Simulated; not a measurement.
**AlH₅InNO: reading failed and doubtful runs**

Aim: try 3 inputs for AlH₅InNO as typed, read how each ends, and find what has to change.

Computed with an electronic-structure code, Gaussian basis. Level: the settings change from run to run.

**1. The relaxed structure**

An earlier PBE0-D4 in a triple-zeta def2 set relaxation fixed the geometry. In takes a core potential in def2 sets; no spin-orbit term is included.

SMILES `[NH2][InH][AlH][OH]`, 9 atoms, charge 0, spin multiplicity 1.

Atoms are counted from 1 here; the program's logs count them from 0.

Bond lengths: N1–In2 2.020 Å, N1–H5 1.007 Å, N1–H6 1.007 Å, In2–Al3 2.655 Å, In2–H7 1.726 Å, Al3–O4 1.702 Å, Al3–H8 1.595 Å, O4–H9 0.957 Å. Angles: In2–N1–H5 124.9°, In2–N1–H6 124.2°, H5–N1–H6 110.9°, N1–In2–Al3 115.4°, N1–In2–H7 110.5°, Al3–In2–H7 134.1°, In2–Al3–O4 115.3°, In2–Al3–H8 127.2°, O4–Al3–H8 117.5°, Al3–O4–H9 122.6°.

**2. Input 1**

Input file in.yaml:

```yaml
crystal:
  periodic: [false, false, false]
  atoms:
    - {symbol: N, position_ang: [-0.524687, 0.686688, -2.908490]}
    - {symbol: In, position_ang: [-0.197219, 1.322898, -0.487514]}
    - {symbol: Al, position_ang: [0.359279, -1.207628, 1.587294]}
    - {symbol: O, position_ang: [0.642327, -0.666712, 3.625442]}
    - {symbol: H, position_ang: [-0.490025, -0.489598, -3.353990]}
    - {symbol: H, position_ang: [-0.745015, 1.512006, -3.833339]}
    - {symbol: H, position_ang: [-0.350024, 3.460834, -0.240423]}
    - {symbol: H, position_ang: [0.453788, -3.145446, 1.127535]}
    - {symbol: H, position_ang: [0.851588, -1.473040, 4.483484]}
basis:
  gaussian: {orbitals: ANO-RCC-VTZP, point_charges: [{charge: 0.50, position_ang: [4.046, -0.939, -0.319]}]}
magnetization: {spin_polarized: true, initial_magnetization: 2}
hamiltonian: {xc: {name: wB97M-V}}
multiplicity: 3
output: {forces: true}
```

The run is started by

```sh
dft run in.yaml --threads 4 --pin off --events-out ev --progress --plain --max-ram 10444MiB
```

Output:

```text
Error: YAML parse error: error: line 17 column 1: unknown field `multiplicity`, expected one of crystal, accuracy, basis, kpoints, hamiltonian, magnetization, projection, total_charge, correlation, batch, efield, external_charges, scf, relax, neb, saddle, md, ramp, phonons, dielectric, real_time, elastic, magnetic_configurations, gw, evaluate, workflow, output, checkpoint, execution
  --> <input>:17:1
   |
15 | magnetization: {spin_polarized: true, initial_magnetization: 2}
16 | hamiltonian: {xc: {name: wB97M-V}}
17 | multiplicity: 3
   | ^ unknown field `multiplicity`, expected one of crystal, accuracy, basis, kpoints, hamiltonian, magnetization, projection, total_charge, correlation, batch, efield, external_charges, scf, relax, neb, saddle, md, ramp, phonons, dielectric, real_time, elastic, magnetic_configurations, gw, evaluate, workflow, output, checkpoint, execution
18 | output: {forces: true}
   |
```

Run time: 0.05 s. Hardware: 4 threads of Arm Neoverse V1, shared host.

**Diagnosis.** Refused before any calculation. The input holds a key that doesn't belong there. It also asks for charge 0 and multiplicity 3, another species or state than the molecule above. Its coordinates are also moved off the relaxed structure (shortest distance 1.20 Å, against 0.96 Å), and have to be restored too. Fix: remove the key, or spell it as the input reference has it, and remove the point charge, and set charge and spin to those of the species named.

**3. Input 2**

Input file in.yaml:

```yaml
crystal:
  periodic: [false, false, false]
  atoms:
    - {symbol: N, position_ang: [-0.419750, 0.549350, -2.326792]}
    - {symbol: In, position_ang: [-0.157776, 1.058318, -0.390011]}
    - {symbol: Al, position_ang: [0.287424, -0.966103, 1.269835]}
    - {symbol: O, position_ang: [0.513862, -0.533370, 2.900354]}
    - {symbol: H, position_ang: [-0.392020, -0.391679, -2.683192]}
    - {symbol: H, position_ang: [-0.596012, 1.209605, -3.066671]}
    - {symbol: H, position_ang: [-0.280019, 2.768667, -0.192339]}
    - {symbol: H, position_ang: [0.363031, -2.516357, 0.902028]}
    - {symbol: H, position_ang: [0.681270, -1.178432, 3.586787]}
basis:
  gaussian: {orbitals: def2-TZVPPP}
hamiltonian: {xc: {name: B97M-V}, pseudopotentials: {relativity: none}}
scf: {lower_state_search: light}
output: {forces: true}
```

The command is unchanged.

Output:

```text
Error: <dir> can't be read: No such file or directory (os error 2)
```

Wall time 0.05 s (4 threads of Arm Neoverse V1, shared host).

Diagnosis: Nothing was computed: the input was turned down at the start. The line that matters: «<dir> can't be read: No such file or directory (os error 2)» The basis set isn't in the library under that name. What to do: name a listed orbital basis.

**4. Input 3**

Input file in.yaml:

```yaml
crystal:
  periodic: [false, false, false]
  atoms:
    - {symbol: N, position_ang: [-0.419750, 0.549350, -2.326792]}
    - {symbol: In, position_ang: [-0.157776, 1.058318, -0.390011]}
    - {symbol: Al, position_ang: [0.287424, -0.966103, 1.269835]}
    - {symbol: O, position_ang: [0.513862, -0.533370, 2.900354]}
    - {symbol: D, position_ang: [-0.392020, -0.391679, -2.683192]}
    - {symbol: H, position_ang: [-0.596012, 1.209605, -3.066671]}
    - {symbol: H, position_ang: [-0.280019, 2.768667, -0.192339]}
    - {symbol: H, position_ang: [0.363031, -2.516357, 0.902028]}
    - {symbol: H, position_ang: [0.681270, -1.178432, 3.586787]}
basis:
  gaussian: {orbitals: STO-3G}
hamiltonian: {xc: {name: CAM-B3LYP}}
```

Launched as before.

Output:

```text
Error: YAML parse error: error: line 8 column 16: `D` is not an element symbol (H … Og, case-exact)
  --> <input>:8:16
   |
 6 |     - {symbol: Al, position_ang: [0.287424, -0.966103, 1.269835]}
 7 |     - {symbol: O, position_ang: [0.513862, -0.533370, 2.900354]}
 8 |     - {symbol: D, position_ang: [-0.392020, -0.391679, -2.683192]}
   |                ^ `D` is not an element symbol (H … Og, case-exact)
 9 |     - {symbol: H, position_ang: [-0.596012, 1.209605, -3.066671]}
10 |     - {symbol: H, position_ang: [-0.280019, 2.768667, -0.192339]}
   |
```

It took 0.05 s on 4 threads of Arm Neoverse V1, shared host.

Diagnosis: Refused before any calculation. An element symbol is wrong. Fix: correct the symbol.

**5. Summary**

| input | level | ended | cause | time |
| --- | --- | --- | --- | --- |
| 1 | wB97M-V/ANO-RCC-VTZP | refused | the input holds a key that doesn't belong there | 0.05 s |
| 2 | B97M-V/def2-TZVPPP | refused | the basis set isn't in the library under that name | 0.05 s |
| 3 | CAM-B3LYP/STO-3G | refused | an element symbol is wrong | 0.05 s |

**Reading.** 3 refused. A refusal costs next to no computing time.
